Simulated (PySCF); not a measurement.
# CH8GeOSi: core binding energies at several levels of theory, part 2 of 3

PySCF 2.14.0. Atoms count from 0. Earlier steps stand in the parts before.

### 6 X-ray photoelectron lines: PBE, X2C

What the job is given:

```
{"job": {"kind": "xps", "xc": "PBE"}, "charge": 0, "multiplicity": 1}
C      2.264828     0.390117     0.255823
O      0.873771     0.550889     0.218532
Si    -0.184735    -0.674776    -0.180361
Ge    -2.364351     0.259922    -0.094864
H      2.675134     0.102423    -0.730249
H      2.574353    -0.375851     0.990944
H      2.723983     1.346488     0.548721
H      0.115205    -1.202113    -1.552814
H     -0.048507    -1.822202     0.776644
H     -3.407008    -0.804109    -0.491607
H     -2.484139     1.442430    -1.072957
H     -2.698148     0.757972     1.322824
```

With the program's defaults for keys left out, this is: delta-SCF UKS PBE, pcX-2 on the ionised atom, pcseg-1 elsewhere, spin-free X2C.

The program printed:

```text
ground state, core basis on atom 0 (C), 144 functions
  cycle   1  E = -2501.54513275  |g| = 6.73e-01
  cycle   2  E = -2501.03838479  |g| = 1.69e+00
  cycle   3  E = -2501.63393260  |g| = 1.01e-01
  cycle   4  E = -2501.63590441  |g| = 5.62e-02
  cycle   5  E = -2501.63657543  |g| = 1.84e-02
  cycle   6  E = -2501.63666014  |g| = 1.77e-03
  cycle   7  E = -2501.63665688  |g| = 7.12e-04
  cycle   8  E = -2501.63665854  |g| = 9.49e-05
  E(ground) = -2501.64001814 Eh
hole in C 1s of atom 0
  cycle   1  E = -2490.37972492  |g| = 1.51e+00
  cycle   2  E = -2487.50503256  |g| = 2.64e+00
  cycle   3  E = -2490.60895319  |g| = 8.11e-01
  cycle   4  E = -2490.81150807  |g| = 5.57e-01
  cycle   5  E = -2490.91791276  |g| = 1.37e-01
  cycle   6  E = -2490.92588826  |g| = 3.21e-02
  cycle   7  E = -2490.92654335  |g| = 6.05e-03
  cycle   8  E = -2490.92656510  |g| = 1.52e-03
  cycle   9  E = -2490.92656883  |g| = 5.66e-04
  cycle  10  E = -2490.92656774  |g| = 2.40e-04
  E(ion) = -2490.92986082 Eh   <S^2> = 0.7623   hole on atom = 1.000   binding energy = 291.438 eV
ground state, core basis on atom 1 (O), 144 functions
  cycle   1  E = -2501.66704578  |g| = 1.15e-01
  cycle   2  E = -2501.66626791  |g| = 7.54e-02
  cycle   3  E = -2501.66591309  |g| = 8.84e-02
  cycle   4  E = -2501.66726312  |g| = 4.61e-03
  cycle   5  E = -2501.66727187  |g| = 9.64e-04
  cycle   6  E = -2501.66727265  |g| = 1.85e-04
  E(ground) = -2501.67041003 Eh
hole in O 1s of atom 1
  cycle   1  E = -2481.09999630  |g| = 2.25e+00
  cycle   2  E = -2479.68796058  |g| = 2.68e+00
  cycle   3  E = -2481.77759719  |g| = 5.37e-01
  cycle   4  E = -2481.87942489  |g| = 2.74e-01
  cycle   5  E = -2481.92828624  |g| = 7.12e-02
  cycle   6  E = -2481.93025817  |g| = 1.04e-02
  cycle   7  E = -2481.93030440  |g| = 3.93e-03
  cycle   8  E = -2481.93032021  |g| = 5.94e-04
  cycle   9  E = -2481.93031919  |g| = 2.51e-04
  E(ion) = -2481.93352251 Eh   <S^2> = 0.7566   hole on atom = 1.000   binding energy = 537.068 eV
ground state, core basis on atom 2 (Si), 155 functions
  cycle   1  E = -2501.70618041  |g| = 2.73e-01
  cycle   2  E = -2501.70460971  |g| = 1.15e-01
  cycle   3  E = -2501.70157215  |g| = 1.68e-01
  cycle   4  E = -2501.70682340  |g| = 1.91e-02
  cycle   5  E = -2501.70688735  |g| = 2.91e-03
  cycle   6  E = -2501.70689270  |g| = 3.62e-04
  E(ground) = -2501.71071038 Eh
hole in Si 1s of atom 2
  cycle   1  E = -2432.86265509  |g| = 4.42e+00
  cycle   2  E = -2432.15978200  |g| = 2.59e+00
  cycle   3  E = -2433.05263324  |g| = 1.12e+00
  cycle   4  E = -2433.81629625  |g| = 5.46e-01
  cycle   5  E = -2433.89126762  |g| = 3.80e-01
  cycle   6  E = -2433.95690938  |g| = 4.80e-02
  cycle   7  E = -2433.95749293  |g| = 2.36e-02
  cycle   8  E = -2433.95777237  |g| = 4.41e-03
  cycle   9  E = -2433.95777919  |g| = 1.09e-03
  cycle  10  E = -2433.95778014  |g| = 2.35e-04
  E(ion) = -2433.96154321 Eh   <S^2> = 0.7515   hole on atom = 1.000   binding energy = 1843.549 eV
hole in Si 2p of atom 2
  cycle   1  E = -2497.45297179  |g| = 1.24e+00
  cycle   2  E = -2496.88234719  |g| = 1.46e+00
  cycle   3  E = -2497.69234444  |g| = 3.98e-01
  cycle   4  E = -2497.76780090  |g| = 2.47e-01
  cycle   5  E = -2497.78489173  |g| = 1.14e-01
  cycle   6  E = -2497.79195466  |g| = 1.11e-02
  cycle   7  E = -2497.79200758  |g| = 4.42e-03
  cycle   8  E = -2497.79201714  |g| = 8.88e-04
  cycle   9  E = -2497.79201625  |g| = 1.58e-04
  E(ion) = -2497.79573935 Eh   <S^2> = 0.7517   hole on atom = 1.002   binding energy = 106.532 eV
  2p3/2 = 106.354 eV   2p1/2 = 106.979 eV
```

Wall time 15 s (1 thread of Arm Neoverse V1, shared host); peak memory 0.48 GiB.

Binding energies by hole, beside the orbital energy of the ground state; the difference holds orbital relaxation and, for a density functional, its self-interaction error:

| hole | stands for | environment | ΔSCF (eV; 2p as the shell's mean) | −ε (eV) | ⟨S²⟩ |
| --- | --- | --- | --- | --- | --- |
| C1s on C0 | C0 | methyl carbon bonded to O | 291.44 | 270.4 | 0.762 |
| O1s on O1 | O1 | oxygen bonded to C, Si | 537.07 | 510.7 | 0.757 |
| Si1s on Si2 | Si2 | silicon bonded to Ge, O, 2 H | 1843.55 | 1784.0 | 0.751 |
| Si2p on Si2 | Si2 | silicon bonded to Ge, O, 2 H | 106.56 | 94.5 | 0.752 |

With the spin-orbit splitting: Si2 2p3/2 106.35, 2p1/2 106.98 eV. The table gives each 2p level as the mean over the whole 2p shell (two parts 2p3/2, one part 2p1/2), which differs a little from the single hole in the log.

### 7 X-ray photoelectron lines: HF, X2C

Settings changed since step 6:

```diff
@@ -1,2 +1,2 @@
-{"job": {"kind": "xps", "xc": "PBE"}, "charge": 0, "multiplicity": 1}
+{"job": {"kind": "xps", "xc": "HF"}, "charge": 0, "multiplicity": 1}
 C      2.264828     0.390117     0.255823
```

Method: delta-SCF UKS HF, pcX-2 on the ionised atom, pcseg-1 elsewhere, spin-free X2C.

The program printed:

```text
ground state, core basis on atom 0 (C), 144 functions
  cycle   1  E = -2499.16618026  |g| = 5.19e-01
  cycle   2  E = -2499.22424195  |g| = 2.95e-01
  cycle   3  E = -2499.24103912  |g| = 6.07e-02
  cycle   4  E = -2499.24221744  |g| = 1.15e-02
  cycle   5  E = -2499.24226871  |g| = 2.41e-03
  cycle   6  E = -2499.24227164  |g| = 6.08e-04
  cycle   7  E = -2499.24227186  |g| = 1.36e-04
  E(ground) = -2499.24227186 Eh
hole in C 1s of atom 0
  cycle   1  E = -2487.95240259  |g| = 1.48e+00
  cycle   2  E = -2488.30537807  |g| = 7.60e-01
  cycle   3  E = -2488.48825657  |g| = 1.20e-01
  cycle   4  E = -2488.49397554  |g| = 3.66e-02
  cycle   5  E = -2488.49477832  |g| = 1.85e-02
  cycle   6  E = -2488.49535223  |g| = 1.11e-02
  cycle   7  E = -2488.49570707  |g| = 4.00e-03
  cycle   8  E = -2488.49575176  |g| = 1.24e-03
  cycle   9  E = -2488.49575501  |g| = 5.75e-04
  cycle  10  E = -2488.49575577  |g| = 2.38e-04
  E(ion) = -2488.49575577 Eh   <S^2> = 0.7950   hole on atom = 1.000   binding energy = 292.428 eV
ground state, core basis on atom 1 (O), 144 functions
  cycle   1  E = -2499.27761488  |g| = 3.88e-02
  cycle   2  E = -2499.27775710  |g| = 8.80e-03
  cycle   3  E = -2499.27776810  |g| = 5.22e-03
  cycle   4  E = -2499.27777247  |g| = 5.21e-04
  cycle   5  E = -2499.27777260  |g| = 1.95e-04
  E(ground) = -2499.27777260 Eh
hole in O 1s of atom 1
  cycle   1  E = -2478.71035969  |g| = 2.21e+00
  cycle   2  E = -2479.23242870  |g| = 1.18e+00
  cycle   3  E = -2479.53049553  |g| = 1.06e-01
  cycle   4  E = -2479.53372483  |g| = 2.06e-02
  cycle   5  E = -2479.53407126  |g| = 1.06e-02
  cycle   6  E = -2479.53419407  |g| = 3.68e-03
  cycle   7  E = -2479.53421209  |g| = 9.71e-04
  cycle   8  E = -2479.53421326  |g| = 3.20e-04
  E(ion) = -2479.53421326 Eh   <S^2> = 0.7688   hole on atom = 1.000   binding energy = 537.250 eV
ground state, core basis on atom 2 (Si), 155 functions
  cycle   1  E = -2499.31510857  |g| = 8.30e-02
  cycle   2  E = -2499.31548170  |g| = 2.88e-02
  cycle   3  E = -2499.31560249  |g| = 1.14e-02
  cycle   4  E = -2499.31562678  |g| = 8.50e-04
  cycle   5  E = -2499.31562716  |g| = 2.91e-04
  E(ground) = -2499.31562716 Eh
hole in Si 1s of atom 2
  cycle   1  E = -2430.34970407  |g| = 4.32e+00
  cycle   2  E = -2431.29382471  |g| = 1.02e+00
  cycle   3  E = -2431.40269962  |g| = 1.11e-01
  cycle   4  E = -2431.40634447  |g| = 4.40e-02
  cycle   5  E = -2431.40711101  |g| = 8.85e-03
  cycle   6  E = -2431.40717018  |g| = 3.37e-03
  cycle   7  E = -2431.40718881  |g| = 1.66e-03
  cycle   8  E = -2431.40719555  |g| = 8.20e-04
  cycle   9  E = -2431.40719745  |g| = 3.37e-04
  E(ion) = -2431.40719745 Eh   <S^2> = 0.7547   hole on atom = 1.000   binding energy = 1847.882 eV
hole in Si 2p of atom 2
  cycle   1  E = -2495.06522432  |g| = 1.21e+00
  cycle   2  E = -2495.35464640  |g| = 4.16e-01
  cycle   3  E = -2495.39069295  |g| = 4.57e-02
  cycle   4  E = -2495.39159999  |g| = 2.42e-02
  cycle   5  E = -2495.39191033  |g| = 7.48e-03
  cycle   6  E = -2495.39198710  |g| = 3.89e-03
  cycle   7  E = -2495.39202151  |g| = 1.80e-03
  cycle   8  E = -2495.39203038  |g| = 7.05e-04
  cycle   9  E = -2495.39203167  |g| = 2.22e-04
  E(ion) = -2495.39203167 Eh   <S^2> = 0.7603   hole on atom = 1.002   binding energy = 106.766 eV
  2p3/2 = 106.577 eV   2p1/2 = 107.172 eV
```

Wall time 20 s (1 thread of Arm Neoverse V1, shared host); peak memory 0.58 GiB.

Binding energies by hole, beside the orbital energy of the ground state; the difference holds orbital relaxation and, for a density functional, its self-interaction error:

| hole | stands for | environment | ΔSCF (eV; 2p as the shell's mean) | −ε (eV) | ⟨S²⟩ |
| --- | --- | --- | --- | --- | --- |
| C1s on C0 | C0 | methyl carbon bonded to O | 292.43 | 307.2 | 0.795 |
| O1s on O1 | O1 | oxygen bonded to C, Si | 537.25 | 559.7 | 0.769 |
| Si1s on Si2 | Si2 | silicon bonded to Ge, O, 2 H | 1847.88 | 1876.6 | 0.755 |
| Si2p on Si2 | Si2 | silicon bonded to Ge, O, 2 H | 106.78 | 115.7 | 0.760 |

With the spin-orbit splitting: Si2 2p3/2 106.58, 2p1/2 107.17 eV. The table gives each 2p level as the mean over the whole 2p shell (two parts 2p3/2, one part 2p1/2), which differs a little from the single hole in the log.

### 8 Core holes by ΔSCF: SCAN, X2C

Settings changed since step 7:

```diff
@@ -1,2 +1,2 @@
-{"job": {"kind": "xps", "xc": "HF"}, "charge": 0, "multiplicity": 1}
+{"job": {"kind": "xps", "basis": "pcX-1"}, "charge": 0, "multiplicity": 1}
 C      2.264828     0.390117     0.255823
```

Method: delta-SCF UKS SCAN, pcX-1 on the ionised atom, pcseg-1 elsewhere, spin-free X2C.

The program printed:

```text
ground state, core basis on atom 0 (C), 123 functions
  cycle   1  E = -2502.06024258  |g| = 6.15e-01
  cycle   2  E = -2501.79996060  |g| = 1.28e+00
  cycle   3  E = -2502.13378775  |g| = 8.05e-02
  cycle   4  E = -2502.13507004  |g| = 3.23e-02
  cycle   5  E = -2502.13530902  |g| = 1.12e-02
  cycle   6  E = -2502.13533948  |g| = 1.47e-03
  cycle   7  E = -2502.13534016  |g| = 7.11e-04
  cycle   8  E = -2502.13533968  |g| = 6.33e-05
  E(ground) = -2502.30212175 Eh
hole in C 1s of atom 0
  cycle   1  E = -2490.84225351  |g| = 1.49e+00
  cycle   2  E = -2488.92771670  |g| = 2.29e+00
  cycle   3  E = -2491.16832476  |g| = 6.89e-01
  cycle   4  E = -2491.31949042  |g| = 4.33e-01
  cycle   5  E = -2491.38522130  |g| = 1.08e-01
  cycle   6  E = -2491.38948081  |g| = 2.82e-02
  cycle   7  E = -2491.39000226  |g| = 5.39e-03
  cycle   8  E = -2491.39003043  |g| = 2.15e-03
  cycle   9  E = -2491.39003622  |g| = 1.14e-03
  cycle  10  E = -2491.39003838  |g| = 5.22e-04
  cycle  11  E = -2491.39003925  |g| = 1.29e-04
  E(ion) = -2491.55571156 Eh   <S^2> = 0.7725   hole on atom = 1.000   binding energy = 292.425 eV
ground state, core basis on atom 1 (O), 123 functions
  cycle   1  E = -2502.13812208  |g| = 4.03e-02
  cycle   2  E = -2502.13786508  |g| = 4.74e-02
  cycle   3  E = -2502.13844312  |g| = 7.79e-03
  cycle   4  E = -2502.13844668  |g| = 6.88e-03
  cycle   5  E = -2502.13845395  |g| = 3.29e-04
  E(ground) = -2502.30268753 Eh
hole in O 1s of atom 1
  cycle   1  E = -2481.54311350  |g| = 2.22e+00
  cycle   2  E = -2480.99549665  |g| = 2.21e+00
  cycle   3  E = -2482.29576292  |g| = 4.33e-01
  cycle   4  E = -2482.35425780  |g| = 1.07e-01
  cycle   5  E = -2482.36111393  |g| = 2.94e-02
  cycle   6  E = -2482.36176875  |g| = 5.28e-03
  cycle   7  E = -2482.36178322  |g| = 1.84e-03
  cycle   8  E = -2482.36178878  |g| = 6.29e-04
  cycle   9  E = -2482.36178549  |g| = 1.57e-04
  E(ion) = -2482.52728903 Eh   <S^2> = 0.7617   hole on atom = 1.000   binding energy = 538.116 eV
ground state, core basis on atom 2 (Si), 135 functions
  cycle   1  E = -2502.23266236  |g| = 1.82e-01
  cycle   2  E = -2502.23272901  |g| = 3.47e-02
  cycle   3  E = -2502.23266254  |g| = 3.05e-02
  cycle   4  E = -2502.23277815  |g| = 1.32e-02
  cycle   5  E = -2502.23281251  |g| = 8.55e-04
  cycle   6  E = -2502.23281216  |g| = 9.99e-05
  E(ground) = -2502.35851196 Eh
hole in Si 1s of atom 2
  cycle   1  E = -2433.28561997  |g| = 4.35e+00
  cycle   2  E = -2433.24582466  |g| = 2.17e+00
  cycle   3  E = -2433.87045721  |g| = 8.60e-01
  cycle   4  E = -2434.28029427  |g| = 3.90e-01
  cycle   5  E = -2434.32713950  |g| = 2.17e-01
  cycle   6  E = -2434.34827790  |g| = 2.87e-02
  cycle   7  E = -2434.34862357  |g| = 1.03e-02
  cycle   8  E = -2434.34867143  |g| = 3.38e-03
  cycle   9  E = -2434.34867739  |g| = 5.22e-04
  cycle  10  E = -2434.34867675  |g| = 1.16e-04
  E(ion) = -2434.48209388 Eh   <S^2> = 0.7522   hole on atom = 1.000   binding energy = 1847.011 eV
hole in Si 2p of atom 2
  cycle   1  E = -2497.94328568  |g| = 1.23e+00
  cycle   2  E = -2497.70992011  |g| = 1.16e+00
  cycle   3  E = -2498.20903327  |g| = 3.18e-01
  cycle   4  E = -2498.25993883  |g| = 1.64e-01
  cycle   5  E = -2498.26797393  |g| = 7.04e-02
  cycle   6  E = -2498.27057943  |g| = 6.66e-03
  cycle   7  E = -2498.27059363  |g| = 3.79e-03
  cycle   8  E = -2498.27060366  |g| = 5.22e-04
  cycle   9  E = -2498.27060314  |g| = 1.40e-04
  E(ion) = -2498.40686509 Eh   <S^2> = 0.7514   hole on atom = 1.002   binding energy = 107.530 eV
  2p3/2 = 107.282 eV   2p1/2 = 107.904 eV
```

It took 18 s on 1 thread of Arm Neoverse V1, shared host; peak memory 0.49 GiB.

The holes in one table. −ε is the ground-state orbital energy:

| hole | stands for | environment | ΔSCF (eV; 2p as the shell's mean) | −ε (eV) | ⟨S²⟩ |
| --- | --- | --- | --- | --- | --- |
| C1s on C0 | C0 | methyl carbon bonded to O | 292.42 | 274.9 | 0.773 |
| O1s on O1 | O1 | oxygen bonded to C, Si | 538.12 | 516.4 | 0.762 |
| Si1s on Si2 | Si2 | silicon bonded to Ge, O, 2 H | 1847.01 | 1794.0 | 0.752 |
| Si2p on Si2 | Si2 | silicon bonded to Ge, O, 2 H | 107.49 | 96.8 | 0.751 |

With the spin-orbit splitting: Si2 2p3/2 107.28, 2p1/2 107.90 eV. The table gives each 2p level as the mean over the whole 2p shell (two parts 2p3/2, one part 2p1/2), which differs a little from the single hole in the log.

### 9 Core-electron binding energies: SCAN, X2C

Settings changed since step 8:

```diff
@@ -1,2 +1,2 @@
-{"job": {"kind": "xps", "basis": "pcX-1"}, "charge": 0, "multiplicity": 1}
+{"job": {"kind": "xps", "basis": "def2-TZVP"}, "charge": 0, "multiplicity": 1}
 C      2.264828     0.390117     0.255823
```

Level: delta-SCF UKS SCAN, def2-TZVP on the ionised atom, pcseg-1 elsewhere, spin-free X2C.

The program printed:

```text
ground state, core basis on atom 0 (C), 130 functions
  cycle   1  E = -2502.07861877  |g| = 6.21e-01
  cycle   2  E = -2501.80146955  |g| = 1.32e+00
  cycle   3  E = -2502.15379007  |g| = 8.56e-02
  cycle   4  E = -2502.15517514  |g| = 3.84e-02
  cycle   5  E = -2502.15552351  |g| = 1.16e-02
  cycle   6  E = -2502.15555825  |g| = 1.59e-03
  cycle   7  E = -2502.15555851  |g| = 7.51e-04
  cycle   8  E = -2502.15556011  |g| = 7.07e-05
  E(ground) = -2502.32265802 Eh
hole in C 1s of atom 0
  cycle   1  E = -2490.86196793  |g| = 1.46e+00
  cycle   2  E = -2488.98611840  |g| = 2.14e+00
  cycle   3  E = -2491.14831352  |g| = 7.21e-01
  cycle   4  E = -2491.32539763  |g| = 4.34e-01
  cycle   5  E = -2491.39226038  |g| = 1.07e-01
  cycle   6  E = -2491.39642170  |g| = 3.15e-02
  cycle   7  E = -2491.39708173  |g| = 5.61e-03
  cycle   8  E = -2491.39711095  |g| = 2.52e-03
  cycle   9  E = -2491.39711949  |g| = 1.23e-03
  cycle  10  E = -2491.39712280  |g| = 6.30e-04
  cycle  11  E = -2491.39712210  |g| = 1.11e-04
  E(ion) = -2491.56285101 Eh   <S^2> = 0.7716   hole on atom = 1.000   binding energy = 292.789 eV
ground state, core basis on atom 1 (O), 130 functions
  cycle   1  E = -2502.18349378  |g| = 4.95e-02
  cycle   2  E = -2502.18234561  |g| = 9.20e-02
  cycle   3  E = -2502.18393617  |g| = 8.11e-03
  cycle   4  E = -2502.18394610  |g| = 2.16e-03
  cycle   5  E = -2502.18394900  |g| = 5.62e-04
  cycle   6  E = -2502.18394989  |g| = 1.02e-04
  E(ground) = -2502.34890971 Eh
hole in O 1s of atom 1
  cycle   1  E = -2481.58088874  |g| = 2.14e+00
  cycle   2  E = -2481.06600412  |g| = 2.00e+00
  cycle   3  E = -2482.29104788  |g| = 4.96e-01
  cycle   4  E = -2482.37804173  |g| = 1.04e-01
  cycle   5  E = -2482.38445857  |g| = 3.19e-02
  cycle   6  E = -2482.38518924  |g| = 3.79e-03
  cycle   7  E = -2482.38519823  |g| = 2.03e-03
  cycle   8  E = -2482.38519947  |g| = 5.86e-04
  cycle   9  E = -2482.38520064  |g| = 1.88e-04
  E(ion) = -2482.55118214 Eh   <S^2> = 0.7615   hole on atom = 1.000   binding energy = 538.724 eV
ground state, core basis on atom 2 (Si), 132 functions
  cycle   1  E = -2502.18366638  |g| = 9.39e-02
  cycle   2  E = -2502.18026420  |g| = 1.62e-01
  cycle   3  E = -2502.18501187  |g| = 1.73e-02
  cycle   4  E = -2502.18506399  |g| = 2.46e-03
  cycle   5  E = -2502.18507016  |g| = 6.39e-04
  cycle   6  E = -2502.18506578  |g| = 1.64e-04
  E(ground) = -2502.31159791 Eh
hole in Si 1s of atom 2
  cycle   1  E = -2433.21941286  |g| = 2.95e+00
  cycle   2  E = -2433.01885320  |g| = 1.84e+00
  cycle   3  E = -2433.74667528  |g| = 7.68e-01
  cycle   4  E = -2434.12770165  |g| = 2.91e-01
  cycle   5  E = -2434.14397836  |g| = 2.02e-01
  cycle   6  E = -2434.16313089  |g| = 1.46e-02
  cycle   7  E = -2434.16320161  |g| = 8.21e-03
  cycle   8  E = -2434.16323442  |g| = 1.72e-03
  cycle   9  E = -2434.16323564  |g| = 4.92e-04
  E(ion) = -2434.29709688 Eh   <S^2> = 0.7520   hole on atom = 1.000   binding energy = 1850.769 eV
hole in Si 2p of atom 2
  cycle   1  E = -2497.89572814  |g| = 1.18e+00
  cycle   2  E = -2497.59108522  |g| = 1.15e+00
  cycle   3  E = -2498.14019473  |g| = 3.55e-01
  cycle   4  E = -2498.20803755  |g| = 1.72e-01
  cycle   5  E = -2498.21705284  |g| = 7.31e-02
  cycle   6  E = -2498.21985717  |g| = 7.91e-03
  cycle   7  E = -2498.21988530  |g| = 2.87e-03
  cycle   8  E = -2498.21988990  |g| = 6.13e-04
  cycle   9  E = -2498.21989067  |g| = 1.58e-04
  E(ion) = -2498.35797825 Eh   <S^2> = 0.7512   hole on atom = 1.003   binding energy = 107.583 eV
  2p3/2 = 107.343 eV   2p1/2 = 107.955 eV
```

It took 21 s on 1 thread of Arm Neoverse V1, shared host; peak memory 0.49 GiB.

Binding energies by hole, beside the orbital energy of the ground state; the difference holds orbital relaxation and, for a density functional, its self-interaction error:

| hole | stands for | environment | ΔSCF (eV; 2p as the shell's mean) | −ε (eV) | ⟨S²⟩ |
| --- | --- | --- | --- | --- | --- |
| C1s on C0 | C0 | methyl carbon bonded to O | 292.79 | 274.9 | 0.772 |
| O1s on O1 | O1 | oxygen bonded to C, Si | 538.72 | 516.6 | 0.761 |
| Si1s on Si2 | Si2 | silicon bonded to Ge, O, 2 H | 1850.77 | 1794.9 | 0.752 |
| Si2p on Si2 | Si2 | silicon bonded to Ge, O, 2 H | 107.55 | 96.8 | 0.751 |

With the spin-orbit splitting: Si2 2p3/2 107.34, 2p1/2 107.95 eV. The table gives each 2p level as the mean over the whole 2p shell (two parts 2p3/2, one part 2p1/2), which differs a little from the single hole in the log.

[end of part 2 of 3]
